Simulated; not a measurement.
# A Zn vacancy in wurtzite ZnO, 95 atoms, charge −2

How high is the barrier for this jump? The start is relaxed, a band joins it to the far end, and PBEsol and HSE06 are the levels used.

Program: an electronic-structure code, PAW, plane waves. These are calculated values, not measurements.

## 1. The system as built

95 atoms (47 Zn, 48 O); a = 9.690 Å, b = 11.189 Å, c = 10.429 Å, α = 90.00°, β = 90.00°, γ = 90.00°. All atoms were shaken off their sites by about 0.02 Å along each axis; atoms next to an added one may be pushed further to make room. Defect site 1: (0.500, 0.417, 0.499).

The runs, in order: (2) PBEsol relaxation at the single k point (¼, ¼, ¼), on 1 × NVIDIA H100 80GB HBM3 with 4 threads of AMD EPYC 7R13; (3) HSE06 single point at the single k point (¼, ¼, ¼), on 1 × NVIDIA H100 80GB HBM3 with 4 threads of AMD EPYC 7R13; (4) PBEsol band at the single k point (¼, ¼, ¼), on 1 × NVIDIA H100 80GB HBM3 with 4 threads of AMD EPYC 7R13; (5) HSE06 single point at the single k point (¼, ¼, ¼), on 1 × NVIDIA H100 80GB HBM3 with 4 threads of AMD EPYC 7R13.

## 2. Relaxation of the positions (PBEsol)

in.yaml

```yaml
crystal:
  lattice:
    - [9.689772, 0.000000, 0.000000]
    - [0.000000, 11.188785, 0.000000]
    - [0.000000, 0.000000, 10.429038]
  atoms:
    - { symbol: Zn, position: [0.165034, 0.081828, 0.250199] }
    - { symbol: Zn, position: [0.166713, 0.085480, 0.750716] }
    - { symbol: Zn, position: [0.998431, 0.332108, 0.247926] }
    - { symbol: Zn, position: [0.999526, 0.334690, 0.750625] }
    - { symbol: Zn, position: [0.498850, 0.084299, 0.249644] }
    - { symbol: Zn, position: [0.497677, 0.081613, 0.748101] }
    - { symbol: Zn, position: [0.329647, 0.332887, 0.249362] }
    - { symbol: Zn, position: [0.332359, 0.334859, 0.748705] }
    - { symbol: Zn, position: [0.164597, 0.583064, 0.253710] }
    - { symbol: Zn, position: [0.165414, 0.583539, 0.752315] }
    - { symbol: Zn, position: [0.003172, 0.831078, 0.251543] }
    - { symbol: Zn, position: [0.000139, 0.833847, 0.747208] }
    - { symbol: Zn, position: [0.830873, 0.081465, 0.247475] }
    - { symbol: Zn, position: [0.833384, 0.085254, 0.750020] }
    - { symbol: Zn, position: [0.665540, 0.334110, 0.248107] }
    - { symbol: Zn, position: [0.668459, 0.330557, 0.750835] }
    - { symbol: Zn, position: [0.498712, 0.583432, 0.250667] }
    - { symbol: Zn, position: [0.500231, 0.581536, 0.750408] }
    - { symbol: Zn, position: [0.330279, 0.833666, 0.249864] }
    - { symbol: Zn, position: [0.333247, 0.838938, 0.749157] }
    - { symbol: Zn, position: [0.832839, 0.582970, 0.247287] }
    - { symbol: Zn, position: [0.835047, 0.582447, 0.747432] }
    - { symbol: Zn, position: [0.666995, 0.832608, 0.245731] }
    - { symbol: Zn, position: [0.666170, 0.833713, 0.750688] }
    - { symbol: Zn, position: [0.002366, 0.169608, 0.497677] }
    - { symbol: Zn, position: [0.998757, 0.166120, 0.999096] }
    - { symbol: Zn, position: [0.332099, 0.166896, 0.498346] }
    - { symbol: Zn, position: [0.334680, 0.162842, 0.997467] }
    - { symbol: Zn, position: [0.166908, 0.419131, 0.498945] }
    - { symbol: Zn, position: [0.166181, 0.413872, 0.999327] }
    - { symbol: Zn, position: [0.999176, 0.668922, 0.500435] }
    - { symbol: Zn, position: [0.003774, 0.664758, 0.000628] }
    - { symbol: Zn, position: [0.666607, 0.165612, 0.497742] }
    - { symbol: Zn, position: [0.668366, 0.166747, 0.998386] }
    - { symbol: Zn, position: [0.499875, 0.417859, 0.998355] }
    - { symbol: Zn, position: [0.335433, 0.664807, 0.498692] }
    - { symbol: Zn, position: [0.331311, 0.668651, 0.000767] }
    - { symbol: Zn, position: [0.168092, 0.915982, 0.500665] }
    - { symbol: Zn, position: [0.168810, 0.915761, 0.001321] }
    - { symbol: Zn, position: [0.831087, 0.417086, 0.500839] }
    - { symbol: Zn, position: [0.832150, 0.417597, 0.998423] }
    - { symbol: Zn, position: [0.667286, 0.667687, 0.498933] }
    - { symbol: Zn, position: [0.665209, 0.668313, 0.999351] }
    - { symbol: Zn, position: [0.501379, 0.916356, 0.497372] }
    - { symbol: Zn, position: [0.499771, 0.912574, 0.001973] }
    - { symbol: Zn, position: [0.833525, 0.913830, 0.498966] }
    - { symbol: Zn, position: [0.831205, 0.913714, 0.998456] }
    - { symbol: O, position: [0.001918, 0.170244, 0.187029] }
    - { symbol: O, position: [0.001760, 0.164758, 0.690243] }
    - { symbol: O, position: [0.334214, 0.165025, 0.190014] }
    - { symbol: O, position: [0.336416, 0.166889, 0.689760] }
    - { symbol: O, position: [0.165719, 0.417685, 0.190287] }
    - { symbol: O, position: [0.169006, 0.415727, 0.690551] }
    - { symbol: O, position: [0.997676, 0.665850, 0.190823] }
    - { symbol: O, position: [0.000000, 0.667031, 0.688435] }
    - { symbol: O, position: [0.670851, 0.163797, 0.189828] }
    - { symbol: O, position: [0.665064, 0.165848, 0.686059] }
    - { symbol: O, position: [0.500300, 0.416322, 0.189704] }
    - { symbol: O, position: [0.502129, 0.413544, 0.688474] }
    - { symbol: O, position: [0.334493, 0.665597, 0.187306] }
    - { symbol: O, position: [0.333849, 0.666123, 0.689441] }
    - { symbol: O, position: [0.165173, 0.915385, 0.193218] }
    - { symbol: O, position: [0.163945, 0.916782, 0.689721] }
    - { symbol: O, position: [0.831664, 0.417595, 0.188205] }
    - { symbol: O, position: [0.832065, 0.415430, 0.688765] }
    - { symbol: O, position: [0.665849, 0.669064, 0.188084] }
    - { symbol: O, position: [0.668563, 0.663541, 0.687494] }
    - { symbol: O, position: [0.499726, 0.916855, 0.188541] }
    - { symbol: O, position: [0.496710, 0.916712, 0.690306] }
    - { symbol: O, position: [0.832276, 0.916586, 0.187837] }
    - { symbol: O, position: [0.833934, 0.913517, 0.690025] }
    - { symbol: O, position: [0.165476, 0.084714, 0.439742] }
    - { symbol: O, position: [0.166184, 0.082757, 0.938015] }
    - { symbol: O, position: [0.000811, 0.334137, 0.438332] }
    - { symbol: O, position: [0.999865, 0.333906, 0.936565] }
    - { symbol: O, position: [0.500772, 0.083588, 0.438123] }
    - { symbol: O, position: [0.498777, 0.084183, 0.939259] }
    - { symbol: O, position: [0.331874, 0.332649, 0.438082] }
    - { symbol: O, position: [0.331160, 0.335763, 0.940733] }
    - { symbol: O, position: [0.166886, 0.583045, 0.440775] }
    - { symbol: O, position: [0.167128, 0.584932, 0.938576] }
    - { symbol: O, position: [0.998874, 0.835222, 0.436666] }
    - { symbol: O, position: [0.002053, 0.836347, 0.938807] }
    - { symbol: O, position: [0.832318, 0.085378, 0.438703] }
    - { symbol: O, position: [0.835831, 0.080548, 0.937352] }
    - { symbol: O, position: [0.672051, 0.334537, 0.439688] }
    - { symbol: O, position: [0.665026, 0.334542, 0.939576] }
    - { symbol: O, position: [0.499316, 0.584496, 0.439427] }
    - { symbol: O, position: [0.499183, 0.582728, 0.937935] }
    - { symbol: O, position: [0.334062, 0.833975, 0.440342] }
    - { symbol: O, position: [0.336861, 0.835881, 0.935513] }
    - { symbol: O, position: [0.837690, 0.585769, 0.441619] }
    - { symbol: O, position: [0.834475, 0.583360, 0.939363] }
    - { symbol: O, position: [0.664343, 0.835776, 0.441172] }
    - { symbol: O, position: [0.668310, 0.835157, 0.938482] }
  symmetry: { detect: false }
kpoints:
  mp_grid: { grid: [1, 1, 1], shift: [0.25, 0.25, 0.25] }
hamiltonian:
  xc: pbesol
total_charge: -2
scf:
  occupations: { method: fermi_dirac, width: 0.01 }
relax:
  f_tol: 0.03
  max_steps: 80
  escape_saddle: false
  adjacent_minimum: "off"
output:
  forces: true
  eigenvalues: true
  populations: true
  charged_corrections: { epsilon: 8.3 }
```

The run is started by

```console
dft run in.yaml --threads 4 --pin off --max-ram 61750MiB --runs-dir r --events-out ev --progress --plain --backend cuda --devices 0, --max-vram 37GiB
```

Log:

```text
Pseudopotentials: kind: paw
Functional definition: PBEsol
  exchange = pbesol_x
  correlation = pbesol_c
Crystal: 95 atoms, lattice volume = 1130.683 Å³
Basis set: ecut = 420 eV, 22135 PW (Γ), exchange–correlation on 144×150×144 points (8 copies of the dense FFT grid, shifted against one another)
Bands: 522, of which v1, the nominal top of the filled ones, is band 427 counted from 1 (426 counted from 0)
Symmetry: 1 space group operations
k-points: 1
Non-local potential: Zn, projectors of the file, l = 0: 2, l = 1: 2, l = 2: 3, l = 3: 1
Non-local potential: O, projectors of the file, l = 0: 2, l = 1: 2, l = 2: 1
PAW form: soft (Blöchl's): semilocal exchange-correlation on the pseudo side does not see the compensation charge
PAW frozen core: Zn, regenerated for the run's functional, and the local potential with it (the file was generated under x = pbe(κ = 0.804, μ = 0.2195149727645171), c = pbe(β = 0.06672455060314922))
PAW frozen core: O, regenerated for the run's functional, and the local potential with it (the file was generated under x = pbe(κ = 0.804, μ = 0.2195149727645171), c = pbe(β = 0.06672455060314922))
PAW one-centre angular grid: Zn, 590 points (default); XC on 64 Gauss nodes
PAW one-centre angular grid: O, 110 points (default); XC on 64 Gauss nodes
Initial density: superposition of atomic densities (neutral atoms scaled as one to the charged cell's electrons: chi_scale 0, normalization atom), corrected by the library's trained network
Initial wavefunctions: pseudopotential atomic-orbital guess
Functional: x = pbesol(κ = 0.804, μ = 0.12345679012345678), c = pbesol(β = 0.046)
SCF iter   1: F=—  HF=-181121.561150 eV  |F-HF|=—  |Δ(HF+E_count)|=         —  Δρ=2.38e-2  dr2=4.45e0  ethr=1.77e-3  ⟨swp⟩=7.0  Hψ=2161  notcnv=0  defer=1
preconditioner: auto → Resta (q_TF=auto, 2.604 Å⁻¹)  ε∞=7.8  [insulator: Δε(μ)=1.157 eV  Ē_g=12.414 eV  σ=0.010 eV  W_gap=1.00  n_scr=336 (ndim 8)  ℏωp=32.3 eV  f_vac=0.042  D(μ)=0.00/eV (n_scr^D=0)  ε∞_Penn≈7.8]
SCF iter   2: F=—  HF=-181120.271412 eV  |F-HF|=—  |Δ(HF+E_count)|=    1.29e0  Δρ=3.22e-3  dr2=1.57e-1  ethr=5.21e-4  ⟨swp⟩=2.0  Hψ=982  notcnv=0  defer=91
[... 5 lines of SCF cycles left out ...]
SCF iter   8: F=—  HF=-181120.176538 eV  |F-HF|=—  |Δ(HF+E_count)|=   7.13e-6  Δρ=5.73e-5  dr2=4.48e-5  ethr=4.58e-8  ⟨swp⟩=2.0  Hψ=814  notcnv=0  defer=91
SCF iter   9: F=-181120.176535 eV  HF=-181120.176543 eV  |F-HF|=7.96e-6  |Δ(HF+E_count)|=   5.05e-6  Δρ=3.29e-5  dr2=1.33e-5  ethr=2.63e-9  ⟨swp⟩=11.0  Hψ=2798  notcnv=0
SCF 1 converged in 9 iterations: F = -181120.176535 eV  dr2 = 1.33e-5
relax step   1: F+E_penalty+E_count = -181120.17653521 eV  Δ(F+E_penalty+E_count) = +0.000e0 eV  max|allowed force component| = 1.489e0 eV/Å  Δτ_max = 0.0000 Å  (9 SCF iters, dr2 threshold 2.25e-5 eV, accepted)
[... 11 lines left out ...]
relax step   2: F+E_penalty+E_count = -181121.10244864 eV  Δ(F+E_penalty+E_count) = -9.259e-1 eV  max|allowed force component| = 9.620e-1 eV/Å  Δτ_max = 0.0726 Å  (6 SCF iters, dr2 threshold 1.00e-4 eV, accepted)
[... 2 lines left out ...]
relax step   3: F+E_penalty+E_count = -181121.69916749 eV  Δ(F+E_penalty+E_count) = -5.967e-1 eV  max|allowed force component| = 1.468e-1 eV/Å  Δτ_max = 0.2000 Å  (7 SCF iters, dr2 threshold 5.78e-5 eV, accepted)
[... 4 lines left out ...]
relax step   4: F+E_penalty+E_count = -181121.70157781 eV  Δ(F+E_penalty+E_count) = -2.410e-3 eV  max|allowed force component| = 1.413e-1 eV/Å  Δτ_max = 0.1514 Å  (8 SCF iters, dr2 threshold 1.35e-6 eV, accepted)
[... 10 lines left out ...]
relax step   5: F+E_penalty+E_count = -181121.72845906 eV  Δ(F+E_penalty+E_count) = -2.688e-2 eV  max|allowed force component| = 1.347e-2 eV/Å  Δτ_max = 0.0701 Å  (8 SCF iters, dr2 threshold 1.25e-6 eV, accepted)
[... 6 lines left out ...]
relax step   6: F+E_penalty+E_count = -181121.72845912 eV  Δ(F+E_penalty+E_count) = -5.352e-8 eV  max|allowed force component| = 1.349e-2 eV/Å  Δτ_max = 0.0000 Å  (3 SCF iters, accepted)
SCF converged after 3 iterations
Free energy (F): -181121.728459 eV
Harris-Foulkes:  -181121.728459 eV  (|F-HF|=5.91e-9)
Internal energy: -181121.728459 eV  (E = F + TS)
E sigma→0 (E₀):  -181121.728459 eV
Fermi energy:    7.978278 eV
--- Per-component energies (eV) ---
  E_band       = 1323.438559
  E_kinetic    = 14552.559737
  E_local      = -95725.901038  (includes V_loc(G=0)·N_el)
  E_nonlocal   = 31501.191838
  E_hartree    = 39281.444831
  E_xc         = -9845.366040
  E_vxc        = -6922.897276  (∫ρ·V_xc dr)
  E_paw        = -91674.783403  (= ΣΔE_a)
  E_vpaw       = -20644.505069  (= ΣTr[D̂ρ^β])
  E_aug_tail   = 0.100707  (compensation charges beyond the density's cutoff)
  E_ewald      = -69250.144592
  E_core_change = 39.169501  (= ΣΔE_core)
  E_smearing   = -0.000000  (= −TS)
  E_closure    = 0.000000  (closes the sum)
  E_deformation_potential = -27.997689  (in the stress; not in F)
  Σ components = -181121.728459   (vs F -181121.728459, Δ=0.00e0)
--- Forces (eV/Å), atoms counted from 1 ---
  atom   1  Zn     0.00470496    -0.00025040    -0.00160595
  atom   2  Zn     0.00222831    -0.00058428    -0.00101792
  atom   3  Zn    -0.00006830    -0.00356209     0.00336657
  atom   4  Zn     0.00029512     0.00081977    -0.00216328
  atom   5  Zn     0.00006298     0.00138471     0.00248781
  atom   6  Zn     0.00046328    -0.00234359    -0.00270395
  atom   7  Zn    -0.00220194    -0.00301994     0.00912574
  atom   8  Zn     0.00258509    -0.00480175    -0.00638703
  atom   9  Zn    -0.00071104     0.00381600     0.00460696
  atom  10  Zn    -0.00212716     0.00232846    -0.00194919
  atom  11  Zn     0.00051114    -0.00133576    -0.00145654
  atom  12  Zn    -0.00051217    -0.00073629    -0.00088800
  atom  13  Zn    -0.00277250    -0.00006012    -0.00189508
  atom  14  Zn    -0.00206144    -0.00141252    -0.00081254
  atom  15  Zn     0.00215876    -0.00210575     0.00801493
  atom  16  Zn    -0.00283668    -0.00325119    -0.00536496
  atom  17  Zn    -0.00154001     0.00363638     0.00632958
  atom  18  Zn     0.00065597     0.00071411    -0.00489198
  atom  19  Zn     0.00077042     0.00050694     0.00146454
  atom  20  Zn    -0.00148469     0.00092004    -0.00092985
  atom  21  Zn     0.00133421     0.00347513     0.00345691
  atom  22  Zn     0.00227909     0.00280614    -0.00170873
  atom  23  Zn    -0.00027464    -0.00013091     0.00070674
  atom  24  Zn     0.00207434     0.00007068    -0.00115573
  atom  25  Zn     0.00006639     0.00538599    -0.00202344
  atom  26  Zn     0.00138839    -0.00151949    -0.00477310
  atom  27  Zn    -0.00363830     0.00068512    -0.00375693
  atom  28  Zn    -0.00013286    -0.00616806     0.00181184
  atom  29  Zn    -0.00789850    -0.00157305    -0.00388587
  atom  30  Zn     0.00050014     0.00362656     0.00170812
  atom  31  Zn    -0.00006339     0.00127069    -0.01348262
  atom  32  Zn     0.00062529     0.00397862    -0.00156034
  atom  33  Zn     0.00336192    -0.00087380    -0.00284162
  atom  34  Zn    -0.00100312    -0.00627264     0.00155018
  atom  35  Zn     0.00011088     0.00023121     0.00740892
  atom  36  Zn    -0.00310945     0.00409698    -0.00311681
  atom  37  Zn    -0.00124809     0.00451163    -0.00002772
  atom  38  Zn     0.00232723    -0.00250142     0.00274306
  atom  39  Zn    -0.00091075     0.00205320     0.00284178
  atom  40  Zn     0.00968035     0.00129870    -0.00395031
  atom  41  Zn     0.00050165     0.00308105    -0.00012113
  atom  42  Zn     0.00182568     0.00435780    -0.00291298
  atom  43  Zn     0.00259195     0.00387334    -0.00010797
  atom  44  Zn    -0.00009599    -0.00193264    -0.00546709
  atom  45  Zn    -0.00028042    -0.00164202    -0.00202575
  atom  46  Zn    -0.00177715    -0.00366443     0.00255163
  atom  47  Zn     0.00211557     0.00089434     0.00045565
  atom  48  O     -0.00153585     0.00073017    -0.00396590
  atom  49  O      0.00012910    -0.00187330     0.00421627
  atom  50  O      0.00318453    -0.00107949     0.00037800
  atom  51  O     -0.00101414    -0.00074582     0.00506436
  atom  52  O      0.00015877     0.00220446    -0.00306432
  atom  53  O     -0.00072085     0.00071620     0.00119433
  atom  54  O     -0.00019061    -0.00171710    -0.00285696
  atom  55  O      0.00005804     0.00121135     0.00800775
  atom  56  O     -0.00373180     0.00050270     0.00119872
  atom  57  O      0.00147646    -0.00123588     0.00433728
  atom  58  O      0.00105109    -0.00165431    -0.00304817
  atom  59  O     -0.00017298    -0.00032996     0.01320790
  atom  60  O     -0.00417193    -0.00472964     0.00070459
  atom  61  O     -0.00361038     0.00109457     0.00657891
  atom  62  O     -0.00128643     0.00226023     0.00168623
  atom  63  O     -0.00175232     0.00074815     0.00502587
  atom  64  O     -0.00090934     0.00298067    -0.00220889
  atom  65  O      0.00078973     0.00130111     0.00263251
  atom  66  O      0.00413823    -0.00386376     0.00126702
  atom  67  O      0.00292070     0.00212264     0.00581090
  atom  68  O      0.00050843     0.00004696    -0.00309182
  atom  69  O     -0.00022488     0.00110662     0.00439831
  atom  70  O     -0.00015559     0.00326133     0.00130593
  atom  71  O      0.00141339     0.00168547     0.00584924
  atom  72  O     -0.00481694    -0.00386740     0.00167450
  atom  73  O     -0.00402209    -0.00099656     0.00045164
  atom  74  O     -0.00141434     0.00151169     0.00040927
  atom  75  O     -0.00064789    -0.00201684    -0.00010901
  atom  76  O     -0.00020269    -0.00534739    -0.00396000
  atom  77  O      0.00072715    -0.00114074     0.00035695
  atom  78  O     -0.00512098    -0.00192955    -0.00172558
  atom  79  O      0.00000529     0.00277727    -0.00671189
  atom  80  O     -0.00035997    -0.00115024    -0.00334934
  atom  81  O     -0.00168360    -0.00006904    -0.00025173
  atom  82  O      0.00009967     0.00532158    -0.00034853
  atom  83  O     -0.00078786    -0.00201765     0.00274090
  atom  84  O      0.00310009    -0.00263786     0.00148275
  atom  85  O      0.00284093    -0.00168371     0.00064188
  atom  86  O      0.00394273    -0.00277251    -0.00279286
  atom  87  O     -0.00007676     0.00279516    -0.00549284
  atom  88  O      0.00199655     0.00144595    -0.00297171
  atom  89  O     -0.00019672    -0.00036902    -0.00572077
  atom  90  O      0.00033884    -0.00103342    -0.00084441
  atom  91  O     -0.00014055    -0.00013667     0.00007979
  atom  92  O      0.00068897    -0.00000472    -0.00339308
  atom  93  O      0.00094353    -0.00015995     0.00041749
  atom  94  O      0.00008461    -0.00059477    -0.00059437
  atom  95  O     -0.00012540    -0.00075603     0.00001712
  max |Σ_I F_I| component: 2.81e-4 eV/Å
--- Charged-cell corrections in eV (Makov–Payne, q = -2.000 e, ε = 8.300) ---
  F (periodic)     = -181121.728459  (uncorrected; the corrections below are reported, never added to it)
  E_corr1          = +0.940003  (monopole, q²α_M/2εL)
  F Makov-Payne    = -181120.788456  (F + E_corr1; no measured alignment; for a localised charge, not one spread in a band: unchecked)
--- Band table (eV) ---
  k-point 0: bands = [... 415 lower levels ..., "6.5540", "6.5767", "6.6059", "6.6388", "6.6574", "6.7029", "6.7473", "6.8078", "6.8523", "6.9824", "7.0922", "7.2287", "8.7279", "9.8131", "9.9904", "10.0874", "10.7561", "10.8105", "10.9542", "11.2149", "11.4137", "11.4894", "11.7493", "11.8457", ... 83 higher levels ...]
--- Relaxed structure (6 steps of the walk, 6 accepted, 0 SCFs on fresh bases) ---
  F+E_penalty+E_count = -181121.72845912 eV   max|allowed force component| = 1.349e-2 eV/Å
  atoms:
    - { symbol: Zn, position: [0.1680912568406124, 0.08523005363985782, 0.252285932474284] }
    - { symbol: Zn, position: [0.16629105060394606, 0.08397293180584162, 0.7495761386388315] }
[... 5 atoms left out ...]
    - { symbol: Zn, position: [0.3347123395406158, 0.3336249095789291, 0.7438821610173023] }
[... 6 atoms left out ...]
    - { symbol: Zn, position: [0.6624561623279618, 0.3353216333919248, 0.25120210769054363] }
[... 1 atom left out ...]
    - { symbol: Zn, position: [0.5001425913418093, 0.5787697938175405, 0.2511742773837603] }
    - { symbol: Zn, position: [0.49992563342660346, 0.5823237156742224, 0.7437357740637275] }
[... 17 atoms left out ...]
    - { symbol: Zn, position: [0.3359412164153827, 0.6634940761410343, 0.49831843167534046] }
[... 22 atoms left out ...]
    - { symbol: O, position: [0.5001501245913906, 0.41676894636168155, 0.7135697041256035] }
[... 18 atoms left out ...]
    - { symbol: O, position: [0.32043176199215406, 0.3257465469467986, 0.4313594346488865] }
[... 7 atoms left out ...]
    - { symbol: O, position: [0.6794594923404721, 0.3256763461852651, 0.43132681931080474] }
[... 1 atom left out ...]
    - { symbol: O, position: [0.4998122419046255, 0.5997660292497643, 0.4308413437156898] }
[... 7 atoms left out; the next input holds them all, rounded ...]
--- Löwdin populations: 95 sites ---
  site symbol       q [e]
     0     Zn     10.5879
     1     Zn     10.5827
[... 5 atoms left out ...]
     7     Zn     10.5751
[... 6 atoms left out ...]
    14     Zn     10.5816
[... 1 atom left out ...]
    16     Zn     10.5804
    17     Zn     10.5751
[... 17 atoms left out ...]
    35     Zn     10.5762
[... 22 atoms left out ...]
    58      O      7.2497
[... 18 atoms left out ...]
    77      O      7.2432
[... 7 atoms left out ...]
    85      O      7.2444
[... 1 atom left out ...]
    87      O      7.2464
[... 7 atoms left out ...]
  spilling = 0.010189 (of n_electrons = 854.000000)
```

It took 22 s on 1 × NVIDIA H100 80GB HBM3 with 4 threads of AMD EPYC 7R13, shared host; peak host memory 1.5 GiB.

The walk:

```tsv
accepted step	energy change (eV)	largest force component (eV/Å)	SCF cycles
1	0.000	1.489	9
2	-0.926	0.962	6
3	-1.523	0.147	7
4	-1.525	0.141	8
5	-1.552	0.013	8
6	-1.552	0.013	3
```

Largest shifts, less the median shift:

```tsv
atom	shift (Å)	dx	dy	dz
O59	0.265	-0.020	0.039	0.261
O88	0.196	0.004	0.174	-0.090
O78	0.151	-0.112	-0.074	-0.071
O86	0.148	0.071	-0.096	-0.088
Zn35	0.122	0.000	-0.010	-0.122
O58	0.119	-0.002	0.008	-0.119
Zn7	0.088	0.080	0.032	0.020
Zn16	0.088	-0.030	0.036	-0.074
```

Neighbours of the vacant site, before and after:

```tsv
atom	before (Å)	after (Å)	own shift (Å)
O86	2.002	2.136	0.150
O78	1.986	2.136	0.152
O88	1.979	2.169	0.193
O59	1.974	2.235	0.265
Zn18	3.204	3.152	0.070
Zn8	3.201	3.152	0.057
Zn16	3.237	3.152	0.086
Zn7	3.224	3.159	0.088
```

Spacing of the frontier levels at the single k point (¼, ¼, ¼): 1.50 eV (7.229 to 8.728 eV). This point lies off Γ, so the spacing can exceed the gap by much.

(Part 1 of 4 ends here.)
